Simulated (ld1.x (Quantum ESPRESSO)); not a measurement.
# Samarium: generating and testing a TM potential

Aim: build the potential from the settings below, then test how well it stands in for the atom: other configurations, scattering, ghost states and the plane-wave cutoff that it needs.

Method: ld1.x (Quantum ESPRESSO) 7.5, PBEsol, scalar-relativistic.

### 1 Settings

Typed settings, in words:

```json
{
  "element": "samarium (Sm, Z = 62)",
  "type": "norm-conserving Troullier–Martins (Kleinman–Bylander form)",
  "frozen core": "[Xe]",
  "valence charge": "8",
  "reference configuration": "4f6 5d0 6s2 6p0",
  "partial waves": "6s (bound): rc 2.70 bohr; 6p (bound, empty): rc 4.20 bohr; 5d (bound, empty): rc 2.75 bohr; 4f (bound): rc 1.60 bohr",
  "local potential": "all-electron potential smoothed inside 3.05 bohr (lloc = -1)",
  "core correction": "not asked for"
}
```

An earlier all-electron run gives the scale for the radii.

All-electron outer shells of the reference configuration (PBEsol, scalar-relativistic, ld1.x):

```json
{"shell": "5s", "level (eV)": "-43.30", "outermost node (bohr)": "0.69", "outermost maximum (bohr)": "1.27"}
{"shell": "5p", "level (eV)": "-23.25", "outermost node (bohr)": "0.74", "outermost maximum (bohr)": "1.43"}
{"shell": "6s", "level (eV)": "-3.60", "outermost node (bohr)": "1.70", "outermost maximum (bohr)": "3.66"}
{"shell": "4f", "level (eV)": "-2.51", "outermost node (bohr)": "–", "outermost maximum (bohr)": "0.61"}
{"shell": "5d", "level (eV)": "-1.70", "outermost node (bohr)": "0.84", "outermost maximum (bohr)": "2.17"}
{"shell": "6p", "level (eV)": "-1.19", "outermost node (bohr)": "2.06", "outermost maximum (bohr)": "4.94"}
```

### 2 Generation

The input, Sm.in:

```
 &input
   title='Sm', zed=62., rel=1, dft='PBESOL', iswitch=3,
   config='[Xe] 4f6 5d0 6s2 6p0',
   nld=4, rlderiv=4.55, eminld=-2.0, emaxld=5.0, deld=0.02
 /
 &inputp
   pseudotype=2, tm=.true., lloc=-1, rcloc=3.05,
   nlcc=.false.,
   file_pseudopw='Sm.UPF', file_wfcaegen='ae.wfc', file_wfcncgen='nc.wfc', file_beta='beta', file_chi='chi'
 /
4
6S  1  0   2.00   0.00  2.70  2.70  0.0
6P  2  1   0.00   0.00  4.20  4.20  0.0
5D  3  2   0.00   0.00  2.75  2.75  0.0
4F  4  3   6.00   0.00  1.60  1.60  0.0
 &test
   configts(1)='4f6 5d0 6s2 6p0'
 /
```

On the command line:

```
$ ld1.x < Sm.in > Sm.out
```

What the program wrote to Sm.out (without the banner and most projector matrices):

```text
     Program LD1 v.7.5
     --------------------------- All-electron run ----------------------------

     Sm
     scalar relativistic calculation

     atomic number is 62.00
     dft =PBESOL   lsd =0 sic =0 latt =0  beta=0.20 tr2=1.0E-14
     Exchange-correlation= PBESOL
                           (   1   4  10   8   0   0   0)
     mesh =1259 r(mesh) =  99.27220 a.u. xmin = -7.00 dx = 0.01250
     1 Ry =  13.60569312 eV, c = 137.03599908

     n l     nl                  e(Ry)          e(Ha)          e(eV)
     1 0     1S 1( 2.00)     -3429.4609     -1714.7305    -46660.1929
     2 0     2S 1( 2.00)      -560.4290      -280.2145     -7625.0243
     2 1     2P 1( 6.00)      -499.9710      -249.9855     -6802.4517
     3 0     3S 1( 2.00)      -122.7710       -61.3855     -1670.3848
     3 1     3P 1( 6.00)      -103.8747       -51.9373     -1413.2867
     4 0     4S 1( 2.00)       -24.3776       -12.1888      -331.6737
     4 1     4P 1( 6.00)       -18.1675        -9.0837      -247.1809
     3 2     3D 1(10.00)       -78.2849       -39.1424     -1065.1201
     5 0     5S 1( 2.00)        -3.1824        -1.5912       -43.2991
     5 1     5P 1( 6.00)        -1.7085        -0.8543       -23.2454
     4 2     4D 1(10.00)        -9.4584        -4.7292      -128.6883
     4 3     4F 1( 6.00)        -0.1844        -0.0922        -2.5083
     5 2     5D 1( 0.00)        -0.1249        -0.0624        -1.6991
     6 0     6S 1( 2.00)        -0.2646        -0.1323        -3.6004
     6 1     6P 1( 0.00)        -0.0876        -0.0438        -1.1916

     final scf error:  2.8E-15 reached in  29 iterations

     Etot =  -20847.073605 Ry,  -10423.536802 Ha, -283638.885979 eV

     Ekin =   22284.230085 Ry,   11142.115042 Ha,  303192.396016 eV
     Encl =  -50759.764611 Ry,  -25379.882306 Ha, -690621.780299 eV
     Eh   =    8091.569994 Ry,    4045.784997 Ha,  110091.418222 eV
     Exc  =    -463.109072 Ry,    -231.554536 Ha,   -6300.919916 eV

     normalization and overlap integrals

     s(1S/1S) =  1.000000  <r> =   0.0227  <r2> =    0.0007  r(max) =   0.0144
     s(2S/2S) =  1.000000  <r> =   0.0970  <r2> =    0.0111  r(max) =   0.0819
     s(2P/2P) =  1.000000  <r> =   0.0855  <r2> =    0.0089  r(max) =   0.0662
     s(3S/3S) =  1.000000  <r> =   0.2550  <r2> =    0.0743  r(max) =   0.2341
     s(3P/3P) =  1.000000  <r> =   0.2534  <r2> =    0.0744  r(max) =   0.2283
     s(4S/4S) =  1.000000  <r> =   0.5793  <r2> =    0.3787  r(max) =   0.5408
     s(4P/4P) =  1.000000  <r> =   0.6134  <r2> =    0.4280  r(max) =   0.5615
     s(3D/3D) =  1.000000  <r> =   0.2310  <r2> =    0.0628  r(max) =   0.1869
     s(5S/5S) =  1.000000  <r> =   1.4093  <r2> =    2.2363  r(max) =   1.2654
     s(5P/5P) =  1.000000  <r> =   1.6611  <r2> =    3.1422  r(max) =   1.4339
     s(4D/4D) =  1.000000  <r> =   0.6709  <r2> =    0.5225  r(max) =   0.5903
     s(4F/4F) =  1.000000  <r> =   1.0190  <r2> =    1.4706  r(max) =   0.6129
     s(5D/5D) =  1.000000  <r> =   3.3263  <r2> =   13.9297  r(max) =   2.1660
     s(6S/6S) =  1.000000  <r> =   4.2999  <r2> =   20.9977  r(max) =   3.6615
     s(6P/6P) =  1.000000  <r> =   5.9959  <r2> =   41.4113  r(max) =   4.9425

     ------------------------ End of All-electron run ------------------------

     --------------------- Generating NC pseudopotential ---------------------

      Generating local potential from pseudized AE potential:
      Matching radius rcloc =   3.0500

      Local pseudo, rcloc= 3.074 Estimated cut-off energy=     2.58 Ry

      Wfc   6S  rcut= 2.712  Using Troullier-Martins method

      Wfc   6P  rcut= 4.149  Using Troullier-Martins method

      Wfc   5D  rcut= 2.781  Using Troullier-Martins method

      Wfc   4F  rcut= 1.605  Using Troullier-Martins method

     ------------------- End of pseudopotential generation -------------------

     [... the all-electron block is printed once more ...]


     Computing logarithmic derivative in   4.55687
     Message from routine run_pseudo:
     Warning: convergence not achieved
     Computing logarithmic derivative in   4.55687
     Computing the partial wave expansion
     R is outside the sphere for l=    0 j= 0.00
     R is outside the sphere for l=    1 j= 0.00
     R is outside the sphere for l=    2 j= 0.00
     R is outside the sphere for l=    3 j= 0.00

     ---------------------- Testing the pseudopotential ----------------------

     Sm
     scalar relativistic calculation

     atomic number is 62.00   valence charge is  8.00
     dft =PBESOL   lsd =0 sic =0 latt =0  beta=0.20 tr2=1.0E-14
     mesh =1259 r(mesh) =  99.27220 xmin = -7.00 dx = 0.01250

     n l     nl             e AE (Ry)        e PS (Ry)    De AE-PS (Ry)
     4 3     4F   1( 6.00)       -0.18435       -0.18435       -0.00000
     3 2     5D   1( 0.00)       -0.12488       -0.12488       -0.00000
     1 0     6S   1( 2.00)       -0.26463       -0.26462       -0.00000
     2 1     6P   1( 0.00)       -0.08758       -0.08758       -0.00000

     eps = 2.1E-11  iter =201

     Etot =  -20847.073605 Ry,  -10423.536802 Ha, -283638.885979 eV
     Etotps =   -37.714744 Ry,     -18.857372 Ha,    -513.135238 eV

     Ekin =     127.815320 Ry,      63.907660 Ha,    1739.016023 eV
     Encl =     -90.649366 Ry,     -45.324683 Ha,   -1233.347459 eV
     Ehrt =      38.524507 Ry,      19.262254 Ha,     524.152623 eV
     Ecxc =      -8.182970 Ry,      -4.091485 Ha,    -111.334984 eV
     Epseu=    -105.222235 Ry,     -52.611118 Ha,   -1431.621441 eV

     ---------------------- End of pseudopotential test ----------------------
```

It took 5.4 s on 1 thread of Neoverse-V1, shared host. This counts the later configuration tests of the new file too.

All-electron and pseudo partial waves u(r) = r·R(r), from the program's wave files:

```tsv
r (bohr)	4f AE	4f PS
0.210	0.3494	0.0476
0.420	0.8760	0.4680
0.630	1.0028	1.0394
0.840	0.9194	1.1216
1.050	0.7841	0.8814
1.260	0.6530	0.6690
1.470	0.5401	0.5403
1.680	0.4466	0.4466
1.890	0.3705	0.3705
2.100	0.3087	0.3087
2.310	0.2587	0.2587
2.520	0.2181	0.2181
2.730	0.1852	0.1852
2.940	0.1582	0.1582
3.150	0.1361	0.1361
3.360	0.1179	0.1179
3.570	0.1026	0.1026
3.780	0.0898	0.0898
3.990	0.0789	0.0789
4.200	0.0695	0.0695
4.410	0.0614	0.0614
4.620	0.0544	0.0544
4.830	0.0483	0.0483
5.040	0.0429	0.0429
5.250	0.0381	0.0381
5.460	0.0340	0.0340
```

(Part 1 of 2 ends here.)
